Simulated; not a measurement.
# ZrBrF2: a trial structure relaxed

Where does this trial cell of ZrBrF2 go when cell and atoms are let free?

Method: DFT PBE, scalar-relativistic, plane waves, PAW.

## 1. The system as given

It takes space group Pmmm (No. 47, orthorhombic). Conventional cell: a = 3.579 Å, b = 4.540 Å, c = 4.546 Å, α = 90.00°, β = 90.00°, γ = 90.00°. Around Zr (site symmetry mmm) lie 2 F at 2.27 Å. Around Br (site symmetry mmm) lie 2 F at 1.79 Å. Around F (site symmetry mmm) lie 2 F at 2.27 Å.

Coordinates:

```cif
data_structure
_symmetry_space_group_name_H-M 'P 1'
_symmetry_Int_Tables_number 1
_cell_length_a 3.5788
_cell_length_b 4.5401
_cell_length_c 4.5462
_cell_angle_alpha 90.000
_cell_angle_beta 90.000
_cell_angle_gamma 90.000
_cell_volume 73.87
loop_
_atom_site_label
_atom_site_type_symbol
_atom_site_fract_x
_atom_site_fract_y
_atom_site_fract_z
_atom_site_occupancy
Zr1 Zr 0.50000 0.50000 0.50000 1
Br1 Br 0.00000 0.00000 0.50000 1
F1 F 0.50000 0.00000 0.50000 1
F2 F 0.50000 0.00000 0.00000 1
```

Recipe of the guess: random cell by space group and Wyckoff sites (Pmmm, No. 47). The dimensions are guesses.

## 2. A first look at the guess

input.yaml reads:

```yaml
crystal:
  lattice:
    - [3.57881536, 0.0, 0.0]
    - [0.0, 4.54011118, 0.0]
    - [0.0, 0.0, 4.54617752]
  atoms:
    - { symbol: Zr, position: [0.5, 0.5, 0.5] }
    - { symbol: Br, position: [0.0, 0.0, 0.5] }
    - { symbol: F, position: [0.5, 0.0, 0.5] }
    - { symbol: F, position: [0.5, 0.0, 0.0] }
basis:
  ecutwfc: 420
kpoints:
  mp_grid: { grid: [6, 4, 4] }
hamiltonian:
  xc: pbe
scf:
  occupations: { method: gaussian, width: 0.1 }
  lower_state_search: "off"
output:
  forces: true
  stress: true
  eigenvalues: true
```

Launch:

```
$ dft run input.yaml --threads 1 --pin off --max-ram 2560MiB --backend cpu --events-out ev --progress --plain --runs-dir out
```

The log of the run, shortened:

```text
[...]
SCF converged after 8 iterations
Free energy (F): -8576.257348 eV
[...]
E sigma→0 (E₀):  -8576.246805 eV
Entropy (-TS):   -0.021085 eV (-5.271 meV/atom)
Fermi energy:    8.165061 eV
[...]
--- Forces (eV/Å), atoms counted from 1 ---
  atom   1  Zr     0.00000000     0.00000000     0.00000000
  atom   2  Br    -0.00000000     0.00000000     0.00000000
  atom   3  F     -0.00000000     0.00000000     0.00000000
  atom   4  F      0.00000000    -0.00000000     0.00000000
[...]
--- Stress (GPa, compression-positive) ---
       72.861788       0.000000      -0.000000
        0.000000       0.652430       0.000000
       -0.000000       0.000000       2.589376
  P = ⅓ Tr σ = 25.3679 GPa (253.679 kbar)
--- Band table (eV; the first three rows and the last of 36) ---
  k-point 0: bands = ["-42.6381", "-21.3900", "-20.9848", "-20.6565", "-20.2870", "-13.4182", "-7.5705", "-6.3120", "-2.4130", "-1.9654", "3.8738", "4.9127", "5.0429", "5.3984", "6.1339", "6.1385", "7.4067", "7.8373", "7.9891", "9.2222", "9.8760"]
[...]
```

Wall time 5.5 s (1 thread of Arm Neoverse N1, shared host); peak memory 0.34 GiB.

From the probe: pressure 25.4 GPa, largest force 0.00 eV/Å, gap on this mesh none (metal). A cheap, loose relaxation comes first.

[end of part 1 of 3]
